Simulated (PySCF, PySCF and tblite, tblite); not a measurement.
**C8H7NS: a path driven as rotation about a bond, and NMR exchange**

Aim: the barrier and rate of rotation about a bond in C8H7NS (`c1c[nH]c(-c2cccs2)c1`), and what it does to NMR lines.

Programs: PySCF 2.14.0 with density-fitted response routines of our own, and tblite 0.8.0. All values are computed, except where a source is named. Atoms count from 0 throughout.

## 1. The starting structure

17 atoms, charge 0, multiplicity 1; geometry from: force field or distance geometry start.

Bonds of the start (Å): C0–C1 1.38, C0–C9 1.40, C0–H10 1.09, C1–H11 1.08, C1–N2 1.38, C3–C4 1.44, C3–C9 1.39, C4–C5 1.38, C4–S8 1.72, C5–C6 1.43, C5–H13 1.08, C6–C7 1.38, C6–H14 1.08, C7–H15 1.07, C7–S8 1.70, C9–H16 1.08, N2–C3 1.36, N2–H12 1.01.

## 2. GFN2-xTB relaxation, start minimum

The job: settings as JSON, then the geometry in Å.

```
{"job": {"xc": "GFN2-xTB", "basis": "xTB", "kind": "relax"}, "charge": 0, "multiplicity": 1}
C     -2.915300    -0.107600    -0.112400
C     -2.712800     1.234700     0.129400
N     -1.345200     1.426300     0.211500
C     -0.687400     0.250000    -0.002800
C      0.746500     0.128900     0.026800
C      1.490900    -1.016500    -0.176300
C      2.901000    -0.776100    -0.100400
C      3.190900     0.548000     0.157600
S      1.772100     1.483400     0.294100
C     -1.657600    -0.728100    -0.191200
H     -3.892400    -0.582900    -0.223800
H     -3.400400     2.050100     0.275800
H     -0.903600     2.317100     0.391900
H      1.064300    -1.989700    -0.365600
H      3.656600    -1.532900    -0.216700
H      4.154800     1.004100     0.273300
H     -1.469300    -1.773300    -0.381000
```

On the command line:

```bash
> OMP_NUM_THREADS=1 python ens_run.py task.json out
```

This one command runs the whole study; its stages follow in the order run.

The program printed:

```text
step      E/eV     max force
  0    -730.52445    1.289
  1    -730.57702    0.582
  2    -730.59050    0.273
  3    -730.59560    0.170
  4    -730.59794    0.153
  5    -730.59963    0.096
  6    -730.60065    0.105
  7    -730.60163    0.080
  8    -730.60222    0.052
  9    -730.60254    0.042
 10    -730.60271    0.040
 11    -730.60286    0.034
 12    -730.60300    0.028
 13    -730.60311    0.026
 14    -730.60318    0.020
 15    -730.60322    0.015
 16    -730.60325    0.010
 17    -730.60326    0.012
 18    -730.60328    0.011
 19    -730.60329    0.014
 20    -730.60332    0.016
 21    -730.60336    0.017
 22    -730.60340    0.016
 23    -730.60344    0.016
 24    -730.60347    0.015
 25    -730.60350    0.013
 26    -730.60354    0.013
 27    -730.60357    0.012
 28    -730.60359    0.012
 29    -730.60361    0.011
 30    -730.60361    0.005
 31    -730.60362    0.004
 32    -730.60362    0.004
 33    -730.60362    0.004
 34    -730.60362    0.002
```

Gain 0.079 eV; displacement 0.03 Å root mean square.

## 3. Relaxed scan, rotation

The job: settings as JSON, then the geometry in Å.

```
{"job": {"xc": "GFN2-xTB", "basis": "xTB", "coordinate": [["t", [2, 3, 4, 5], 0.25], ["t", [2, 3, 4, 8], 0.25], ["t", [9, 3, 4, 5], 0.25], ["t", [9, 3, 4, 8], 0.25]], "kind": "drive"}, "charge": 0, "multiplicity": 1}
C     -2.911908    -0.098700    -0.110981
C     -2.676348     1.228909     0.140027
N     -1.336366     1.415963     0.207383
C     -0.692683     0.228456     0.003665
C      0.732764     0.110394     0.017415
C      1.497938    -1.009266    -0.172385
C      2.882208    -0.757904    -0.091796
C      3.171028     0.543803     0.158008
S      1.748760     1.501093     0.302193
C     -1.665378    -0.735379    -0.198332
H     -3.871351    -0.564007    -0.220348
H     -3.363403     2.040974     0.273806
H     -0.868908     2.290923     0.379033
H      1.078252    -1.979475    -0.363608
H      3.633637    -1.517463    -0.215509
H      4.127980     1.013172     0.268207
H     -1.493218    -1.775816    -0.386690
```

The program printed:

```text
point  coordinate     E/eV
  0    -75.100     -730.59115
  1    -60.300     -730.55384
  2    -45.500     -730.49504
  3    -30.500     -730.42845
  4    -15.300     -730.37488
  5      0.100     -730.35563
  6     15.400     -730.36964
  7     30.600     -730.41364
  8     45.600     -730.47118
  9     60.500     -730.52633
 10     75.300     -730.55629
 11     90.100     -730.56521
```

The highest point is number 5, 5.4 kcal/mol above the first.

## 4. Nudged elastic band, leg 1

The job, as its differences from that of step 3:

```diff
@@ -1,2 +1,2 @@
-{"job": {"xc": "GFN2-xTB", "basis": "xTB", "coordinate": [["t", [2, 3, 4, 5], 0.25], ["t", [2, 3, 4, 8], 0.25], ["t", [9, 3, 4, 5], 0.25], ["t", [9, 3, 4, 8], 0.25]], "kind": "drive"}, "charge": 0, "multiplicity": 1}
+{"job": {"xc": "GFN2-xTB", "basis": "xTB", "kind": "neb"}, "charge": 0, "multiplicity": 1}
 C     -2.911908    -0.098700    -0.110981
```

The program printed:

```text
image   E - E0 / eV
  0       0.0000
  1       0.0541
  2       0.1865
  3       0.2480
  4       0.1793
  5       0.0738
  6       0.0362
```

The highest point is number 3, 5.7 kcal/mol above the first.

## 5. Saddle search, leg 1

The job: settings as JSON, then the geometry in Å.

```
{"job": {"xc": "GFN2-xTB", "basis": "xTB", "kind": "saddle"}, "charge": 0, "multiplicity": 1}
C     -2.932951    -0.169429     0.321637
C     -2.670754     1.005232    -0.327316
N     -1.324691     1.133184    -0.444500
C     -0.711060     0.051226     0.120946
C      0.736478    -0.082815     0.146207
C      1.552037    -0.632950    -0.795062
C      2.920753    -0.582876    -0.449050
C      3.131619     0.005700     0.754140
S      1.665376     0.508292     1.497519
C     -1.695174    -0.775128     0.606857
H     -3.899972    -0.561340     0.566439
H     -3.338700     1.753882    -0.704393
H     -0.844678     1.903251    -0.879576
H      1.181428    -1.059505    -1.710008
H      3.707243    -0.973714    -1.069517
H      4.062150     0.184966     1.255395
H     -1.539105    -1.707975     1.110282
```

The program printed:

```text
step      E/eV     max force
  0    -730.35558   0.0284
  1    -730.35614   0.0045
  2    -730.35614   0.0000
lowest wavenumbers (cm-1): -64.9 97.2 100.5 303.6 324.6 360.3
```

Point group C1; 1 imaginary mode, 65i cm⁻¹, carried by C9, N2, S8, C5. Steps downhill from it reached both ends.

## 6. Shieldings, start: BP86/pcSseg-1 in cyclohexane

The job: settings as JSON, then the geometry in Å.

```
{"job": {"kind": "nmr", "xc": "BP86", "basis": "pcSseg-1", "solvent": "cyclohexane", "pop": false}, "charge": 0, "multiplicity": 1}
C     -2.911908    -0.098700    -0.110981
C     -2.676348     1.228909     0.140027
N     -1.336366     1.415963     0.207383
C     -0.692683     0.228456     0.003665
C      0.732764     0.110394     0.017415
C      1.497938    -1.009266    -0.172385
C      2.882208    -0.757904    -0.091796
C      3.171028     0.543803     0.158008
S      1.748760     1.501093     0.302193
C     -1.665378    -0.735379    -0.198332
H     -3.871351    -0.564007    -0.220348
H     -3.363403     2.040974     0.273806
H     -0.868908     2.290923     0.379033
H      1.078252    -1.979475    -0.363608
H      3.633637    -1.517463    -0.215509
H      4.127980     1.013172     0.268207
H     -1.493218    -1.775816    -0.386690
```

The program printed:

```text
coarse grid: 15720 points
cycle   1  E = -761.7791861596  dE =  1.788e+00  |g| = 6.633e-01  |ddm| = 4.531e+00
cycle   2  E = -761.5061209420  dE =  2.731e-01  |g| = 1.179e+00  |ddm| = 2.016e+00
cycle   3  E = -761.8842560465  dE = -3.781e-01  |g| = 2.475e-01  |ddm| = 1.555e+00
cycle   4  E = -761.9002772780  dE = -1.602e-02  |g| = 5.889e-02  |ddm| = 3.168e-01
cycle   5  E = -761.9009466723  dE = -6.694e-04  |g| = 2.786e-02  |ddm| = 9.648e-02
cycle   6  E = -761.9011180254  dE = -1.714e-04  |g| = 1.202e-02  |ddm| = 4.064e-02
cycle   7  E = -761.9011489107  dE = -3.089e-05  |g| = 5.354e-03  |ddm| = 1.639e-02
cycle   8  E = -761.9011567243  dE = -7.814e-06  |g| = 7.390e-04  |ddm| = 6.575e-03
final grid: 150008 points
cycle   9  E = -761.9837585788  dE = -6.270e-05  |g| = 5.645e-03  |ddm| = 8.157e-02
cycle  10  E = -761.9837453236  dE =  1.326e-05  |g| = 9.024e-03  |ddm| = 1.626e-02
cycle  11  E = -761.9837660579  dE = -2.073e-05  |g| = 1.553e-03  |ddm| = 1.085e-02
cycle  12  E = -761.9837666788  dE = -6.209e-07  |g| = 5.950e-04  |ddm| = 2.283e-03
cycle  13  E = -761.9837667421  dE = -6.333e-08  |g| = 2.048e-04  |ddm| = 8.096e-04
cycle  14  E = -761.9837667750  dE = -3.290e-08  |g| = 6.295e-05  |ddm| = 2.829e-04
cycle  15  E = -761.9837667759  dE = -8.881e-10  |g| = 2.799e-05  |ddm| = 9.383e-05
converged SCF energy = -761.9837667759

GIAO shielding tensors (ppm)
atom      isotropic    diamagn.    paramagn.     s11        s22        s33       span
  0 C       68.281     255.762    -187.481     -9.383     58.391    155.834    165.216
  1 C       64.393     247.792    -183.400     -5.224     64.023    134.379    139.604
  2 N       93.363     325.426    -232.063     14.294    107.462    158.333    144.039
  3 C       52.368     247.312    -194.944     -8.316     43.997    121.421    129.737
  4 C       39.021     262.840    -223.818    -22.585     27.185    112.463    135.048
  5 C       61.574     247.811    -186.238     -4.372     46.359    142.734    147.106
  6 C       51.652     253.239    -201.588    -24.816     38.293    141.477    166.293
  7 C       59.563     262.572    -203.009    -21.209     65.700    134.197    155.406
  8 S      288.533    1058.680    -770.147    163.741    327.574    374.285    210.544
  9 C       73.914     252.113    -178.199      4.830     60.098    156.814    151.984
 10 H       25.294      30.468      -5.174     23.040     25.747     27.095      4.055
 11 H       25.087      28.149      -3.062     21.855     25.599     27.809      5.954
 12 H       23.626      33.022      -9.396     16.074     26.480     28.324     12.250
 13 H       24.402      33.289      -8.887     20.216     25.318     27.673      7.458
 14 H       24.632      29.834      -5.202     21.816     24.693     27.386      5.569
 15 H       24.985      30.525      -5.540     21.863     25.080     28.011      6.149
 16 H       24.931      33.878      -8.947     21.255     25.844     27.695      6.440
```

Run time: 26 s. Hardware: 1 thread of Arm Neoverse V1, shared host; peak memory 0.89 GiB.

This run: HOMO -4.77 eV, LUMO -1.74 eV; dipole 1.19 D.

(Continued in part 2 of 2.)
